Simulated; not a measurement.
# SiS2: how the settings move a single-point run

How sensitive is a single-point run of SiS2 to its settings? A reference run comes first, then six runs with altered input. The cell is built on a prototype (CdI2 type) and needn't be the phase found in nature.

Method: reference: DFT, PBEsol, plane waves, PAW.

2 further runs of the same task are left out: 1 for a known fault of the program, 1 that didn't finish.

**1. The system as given**

The structure is trigonal, space group P-3m1 (No. 164). The conventional cell has a = 3.281 Å, b = 3.281 Å, c = 5.893 Å, α = 90.00°, β = 90.00°, γ = 120.00°. Si (site symmetry -3m) is surrounded by 6 S at 2.31 Å. S (site symmetry 3m) is surrounded by 3 Si at 2.31 Å.

As a file:

```cif
data_structure
_symmetry_space_group_name_H-M 'P-3m1'
_symmetry_Int_Tables_number 164
_cell_length_a 3.2811
_cell_length_b 3.2811
_cell_length_c 5.8925
_cell_angle_alpha 90.000
_cell_angle_beta 90.000
_cell_angle_gamma 120.000
_cell_volume 54.94
loop_
_atom_site_label
_atom_site_type_symbol
_atom_site_symmetry_multiplicity
_atom_site_Wyckoff_symbol
_atom_site_fract_x
_atom_site_fract_y
_atom_site_fract_z
_atom_site_occupancy
Si1 Si 1 a 0.00000 0.00000 0.00000 1
S1 S 2 d 0.33333 0.66667 0.22289 1
```

**2. Reference**

input.yaml reads:

```yaml
crystal:
  lattice:
    - [3.2811377179, 0.0, 0.0]
    - [-1.6405688589, 2.841548617, 0.0]
    - [0.0, 0.0, 5.8925371355]
  atoms:
    - { symbol: Si, position: [0.0, 0.0, 0.0] }
    - { symbol: S, position: [0.3333333333, 0.6666666667, 0.2228893843] }
    - { symbol: S, position: [0.6666666667, 0.3333333333, 0.7771106157] }
kpoints:
  mp_grid: { grid: [6, 6, 4] }
hamiltonian:
  xc: pbesol
scf:
  occupations: { method: fixed }
  n_extra_bands: 4
output:
  forces: true
  stress: true
  eigenvalues: true
  write_density: true
  write_potential: true
  elf: true
  volumetric_format: npy
```

Launch:

```
> dft run input.yaml --threads 4 --pin off --max-ram 3686MiB --backend cpu --events-out ev --progress --plain --runs-dir out
```

The main lines of its log:

```text
[...]
Basis set: ecut = 420 eV, 1087 PW (Γ), exchange–correlation on 48×48×80 points (8 copies of the dense FFT grid, shifted against one another)
[...]
k-points: 24 of 144
[...]
SCF iter   1: F=—  HF=-2393.202006 eV  |F-HF|=—  |Δ(HF+E_count)|=         —  Δρ=3.64e-3  dr2=8.37e-3  ethr=1.77e-3  ⟨swp⟩=4.7  Hψ=1718  notcnv=0  defer=42
preconditioner: auto → none  [insulator: Δε(μ)=1.268 eV  Ē_g=10.883 eV  n_scr=10 (ndim 8)  ℏωp=20.0 eV  f_vac=0.010  ε∞_Penn≈4.4]
SCF iter   2: F=—  HF=-2393.199830 eV  |F-HF|=—  |Δ(HF+E_count)|=   2.18e-3  Δρ=1.25e-3  dr2=5.78e-4  ethr=5.23e-5  ⟨swp⟩=2.9  Hψ=714  notcnv=0  defer=45
[...]
SCF iter   5: F=—  HF=-2393.200235 eV  |F-HF|=—  |Δ(HF+E_count)|=   9.73e-6  Δρ=6.06e-5  dr2=9.01e-7  ethr=3.52e-7  ⟨swp⟩=2.0  Hψ=403  notcnv=0  defer=31
SCF iter   6: F=-2393.200236 eV  HF=-2393.200236 eV  |F-HF|=4.29e-9  |Δ(HF+E_count)|=   9.40e-7  Δρ=4.31e-6  dr2=9.77e-9  ethr=6.25e-10  ⟨swp⟩=12.5  Hψ=2599  notcnv=0
[...]
SCF converged after 6 iterations
Free energy (F): -2393.200236 eV
[...]
E sigma→0 (E₀):  -2393.200236 eV
Fermi energy:    5.967386 eV
[...]
  P = ⅓ Tr σ = -0.2409 GPa (-2.409 kbar)
[...]
```

It took 0.79 s on 4 threads of Arm Neoverse N1, shared host; peak memory 0.3 GiB.

**3. Variant: dr2_threshold 1.0e-12**

Edit input.yaml of step 2 so:

```diff
@@ -16,2 +16,4 @@
   n_extra_bands: 4
+  convergence: { dr2_threshold: 1.0e-12 }
+  max_iter: 95
 output:
@@ -20,5 +22 @@
   eigenvalues: true
-  write_density: true
-  write_potential: true
-  elf: true
-  volumetric_format: npy
```

Launch:

```
> dft run input.yaml --threads 4 --pin off --max-ram 3686MiB --backend cpu --events-out ev --progress --plain --runs-dir out
```

Output, cut to the lines that bear on the results:

```text
Warning: RAYON_NUM_THREADS=4 ignored (pool sized by the plan → 4); use --threads N
scf.n_extra_bands = 4 over 8 filled bands (N_el = 16.0): the run solves 12 bands
[...]
Pseudopotentials: kind: paw
Pseudopotential: Si, paw, valence charge 4, recommended cutoff 420 eV (normal), Si.paw
Pseudopotential: S, paw, valence charge 6, recommended cutoff 420 eV (normal), S.paw
Functional definition: PBEsol
[...]
Crystal: 3 atoms, lattice volume = 54.939 Å³
Basis set: ecut = 420 eV, 1087 PW (Γ), exchange–correlation on 48×48×80 points (8 copies of the dense FFT grid, shifted against one another)
Bands: 12, of which v1, the nominal top of the filled ones, is band 8 counted from 1 (7 counted from 0)
Symmetry: 12 space group operations
Space group: P-3m1 (ITA 164), of the structure as read, at distance tolerance 3.8e-5 Å
k-points: 24 of 144
[...]
SCF iter   1: F=—  HF=-2393.202006 eV  |F-HF|=—  |Δ(HF+E_count)|=         —  Δρ=3.64e-3  dr2=8.37e-3  ethr=1.77e-3  ⟨swp⟩=4.7  Hψ=1718  notcnv=0  defer=42
[...]
SCF iter   9: F=-2393.200236 eV  HF=-2393.200236 eV  |F-HF|=4.55e-13  |Δ(HF+E_count)|=  5.46e-12  Δρ=9.78e-9  dr2=4.21e-14  ethr=1.00e-12  ⟨swp⟩=7.9  Hψ=1768  notcnv=0
[...]
SCF converged after 9 iterations
Free energy (F): -2393.200236 eV
[...]
E sigma→0 (E₀):  -2393.200236 eV
Fermi energy:    5.967393 eV
[...]
--- Forces (eV/Å), atoms counted from 1 ---
  atom   1  Si    -0.00000000     0.00000000     0.00000000
  atom   2  S      0.00000000    -0.00000000     0.02729769
  atom   3  S     -0.00000000     0.00000000    -0.02729769
[...]
--- Stress (GPa, compression-positive) ---
       -0.704760       0.000000       0.000000
        0.000000      -0.704760       0.000000
        0.000000       0.000000       0.687388
  P = ⅓ Tr σ = -0.2407 GPa (-2.407 kbar)
--- Band table (eV; the first three rows and the last of 24) ---
  k-point 0: bands = ["-9.4765", "-6.6308", "-0.0686", "5.4509", "5.4509", "5.5639", "5.5639", "5.8296", "9.6984", "10.3906", "11.2034", "11.2034"]
[...]
```

Run time: 0.74 s. Hardware: 4 threads of Arm Neoverse N1, shared host; peak memory 0.3 GiB.

The changed convergence setting doesn't alter the result here (within 0.5 meV/atom).

**4. Changed: occupations.method gaussian, occupations.width 0.5**

Edit input.yaml of step 2 so:

```diff
@@ -14,3 +14,3 @@
 scf:
-  occupations: { method: fixed }
+  occupations: { method: gaussian, width: 0.5 }
   n_extra_bands: 4
@@ -20,5 +20 @@
   eigenvalues: true
-  write_density: true
-  write_potential: true
-  elf: true
-  volumetric_format: npy
```

Launch:

```
> dft run input.yaml --threads 4 --pin off --max-ram 3686MiB --backend cpu --events-out ev --progress --plain --runs-dir out
```

Output, cut to the lines that bear on the results:

```text
Warning: RAYON_NUM_THREADS=4 ignored (pool sized by the plan → 4); use --threads N
scf.n_extra_bands = 4 over 8 filled bands (N_el = 16.0): the run solves 12 bands
[...]
[... 4 set-up lines as earlier in the session ...]
[...]
Crystal: 3 atoms, lattice volume = 54.939 Å³
Basis set: ecut = 420 eV, 1087 PW (Γ), exchange–correlation on 48×48×80 points (8 copies of the dense FFT grid, shifted against one another)
Bands: 12, of which v1, the nominal top of the filled ones, is band 8 counted from 1 (7 counted from 0)
[... 2 set-up lines as earlier in the session ...]
k-points: 24 of 144
[...]
SCF iter   1: F=—  HF=-2393.203798 eV  |F-HF|=—  |Δ(HF+E_count)|=         —  Δρ=3.75e-3  dr2=9.05e-3  ethr=1.77e-3  ⟨swp⟩=5.3  Hψ=1890  notcnv=0
[...]
SCF iter   7: F=-2393.202160 eV  HF=-2393.202160 eV  |F-HF|=1.78e-8  |Δ(HF+E_count)|=   2.76e-7  Δρ=3.27e-6  dr2=2.07e-8  ethr=6.25e-10  ⟨swp⟩=3.7  Hψ=1249  notcnv=0
[...]
SCF converged after 7 iterations
Free energy (F): -2393.202160 eV
[...]
E sigma→0 (E₀):  -2393.196153 eV
Entropy (-TS):   -0.012013 eV (-4.004 meV/atom)
Fermi energy:    6.683526 eV
[...]
--- Forces (eV/Å), atoms counted from 1 ---
  atom   1  Si    -0.00000000     0.00000000     0.00000000
  atom   2  S      0.00000000    -0.00000000     0.03262927
  atom   3  S     -0.00000000     0.00000000    -0.03262927
[...]
--- Stress (GPa, compression-positive) ---
       -0.700110       0.000000       0.000000
        0.000000      -0.700110       0.000000
        0.000000       0.000000       0.721773
  P = ⅓ Tr σ = -0.2261 GPa (-2.261 kbar)
--- Band table (eV; the first three rows and the last of 24) ---
  k-point 0: bands = ["-9.4777", "-6.6331", "-0.0699", "5.4489", "5.4489", "5.5623", "5.5623", "5.8274", "9.6978", "10.3900", "11.2034", "11.2034"]
[...]
```

Wall time 0.67 s (4 threads of Arm Neoverse N1, shared host); peak memory 0.3 GiB.

Changing the smearing moves the energy by +1.4 meV/atom (σ→0 values).

**5. Changed: ecutwfc 750**

Edit input.yaml of step 2 so:

```diff
@@ -20,5 +20,3 @@
   eigenvalues: true
-  write_density: true
-  write_potential: true
-  elf: true
-  volumetric_format: npy
+basis:
+  ecutwfc: 750
```

Launch:

```
> dft run input.yaml --threads 4 --pin off --max-ram 3686MiB --backend cpu --events-out ev --progress --plain --runs-dir out
```

Output, cut to the lines that bear on the results:

```text
Warning: RAYON_NUM_THREADS=4 ignored (pool sized by the plan → 4); use --threads N
scf.n_extra_bands = 4 over 8 filled bands (N_el = 16.0): the run solves 12 bands
[...]
[... 4 set-up lines as earlier in the session ...]
[...]
Crystal: 3 atoms, lattice volume = 54.939 Å³
Basis set: ecut = 750 eV, 2589 PW (Γ), exchange–correlation on 60×60×108 points (8 copies of the dense FFT grid, shifted against one another)
Bands: 12, of which v1, the nominal top of the filled ones, is band 8 counted from 1 (7 counted from 0)
[... 2 set-up lines as earlier in the session ...]
k-points: 24 of 144
[...]
SCF iter   1: F=—  HF=-2393.203066 eV  |F-HF|=—  |Δ(HF+E_count)|=         —  Δρ=3.65e-3  dr2=8.38e-3  ethr=1.77e-3  ⟨swp⟩=4.8  Hψ=1726  notcnv=0  defer=42
[...]
SCF iter   6: F=-2393.201297 eV  HF=-2393.201297 eV  |F-HF|=3.78e-9  |Δ(HF+E_count)|=   9.78e-7  Δρ=4.51e-6  dr2=1.08e-8  ethr=6.25e-10  ⟨swp⟩=8.4  Hψ=1873  notcnv=0
[...]
SCF converged after 6 iterations
Free energy (F): -2393.201297 eV
[...]
E sigma→0 (E₀):  -2393.201297 eV
Fermi energy:    5.967355 eV
[...]
--- Forces (eV/Å), atoms counted from 1 ---
  atom   1  Si     0.00000000     0.00000000     0.00000000
  atom   2  S      0.00000000    -0.00000000     0.02683760
  atom   3  S     -0.00000000     0.00000000    -0.02683760
[...]
--- Stress (GPa, compression-positive) ---
       -0.709738       0.000000       0.000000
        0.000000      -0.709738       0.000000
        0.000000       0.000000       0.684048
  P = ⅓ Tr σ = -0.2451 GPa (-2.451 kbar)
--- Band table (eV; the first three rows and the last of 24) ---
  k-point 0: bands = ["-9.4766", "-6.6309", "-0.0687", "5.4509", "5.4509", "5.5638", "5.5638", "5.8296", "9.6983", "10.3904", "11.2031", "11.2031"]
[...]
```

Run time: 1.2 s. Hardware: 4 threads of Arm Neoverse N1, shared host; peak memory 0.38 GiB.

Changing the cutoff leaves the energy as it was (-0.4 meV/atom).

**6. Changing settings: occupations.method cold, occupations.width 0.001**

Edit input.yaml of step 2 so:

```diff
@@ -14,3 +14,3 @@
 scf:
-  occupations: { method: fixed }
+  occupations: { method: cold, width: 0.001 }
   n_extra_bands: 4
@@ -20,5 +20 @@
   eigenvalues: true
-  write_density: true
-  write_potential: true
-  elf: true
-  volumetric_format: npy
```

Launch:

```
> dft run input.yaml --threads 4 --pin off --max-ram 3686MiB --backend cpu --events-out ev --progress --plain --runs-dir out
```

Output, cut to the lines that bear on the results:

```text
Warning: RAYON_NUM_THREADS=4 ignored (pool sized by the plan → 4); use --threads N
scf.n_extra_bands = 4 over 8 filled bands (N_el = 16.0): the run solves 12 bands
[...]
[... 4 set-up lines as earlier in the session ...]
[...]
Crystal: 3 atoms, lattice volume = 54.939 Å³
Basis set: ecut = 420 eV, 1087 PW (Γ), exchange–correlation on 48×48×80 points (8 copies of the dense FFT grid, shifted against one another)
Bands: 12, of which v1, the nominal top of the filled ones, is band 8 counted from 1 (7 counted from 0)
[... 2 set-up lines as earlier in the session ...]
k-points: 24 of 144
[...]
Free energy (F): -2393.200236 eV
[...]
E sigma→0 (E₀):  -2393.200236 eV
Fermi energy:    6.618043 eV
Step filling:    the computed levels leave a gap of 1.2999 eV = 1299.9 smearing widths at the electron count; against every level under it full and every level over it empty, smearing changes F+E_penalty+E_count by +0.00e0 meV and its σ→0 estimate by +0.00e0 meV
[...]
--- Forces (eV/Å), atoms counted from 1 ---
  atom   1  Si     0.00000000    -0.00000000     0.00000000
  atom   2  S     -0.00000000    -0.00000000     0.02729400
  atom   3  S      0.00000000     0.00000000    -0.02729400
[...]
--- Stress (GPa, compression-positive) ---
       -0.705104       0.000000       0.000000
        0.000000      -0.705104       0.000000
        0.000000       0.000000       0.687310
  P = ⅓ Tr σ = -0.2410 GPa (-2.410 kbar)
--- Band table (eV; the first three rows and the last of 24) ---
  k-point 0: bands = ["-9.4766", "-6.6308", "-0.0686", "5.4509", "5.4509", "5.5639", "5.5639", "5.8296", "9.6984", "10.3905", "11.2033", "11.2033"]
[...]
```

It took 0.69 s on 4 threads of Arm Neoverse N1, shared host; peak memory 0.3 GiB.

The changed input (smearing) leaves the energy the same to the digits printed.

(Continued in part 2 of 2.)
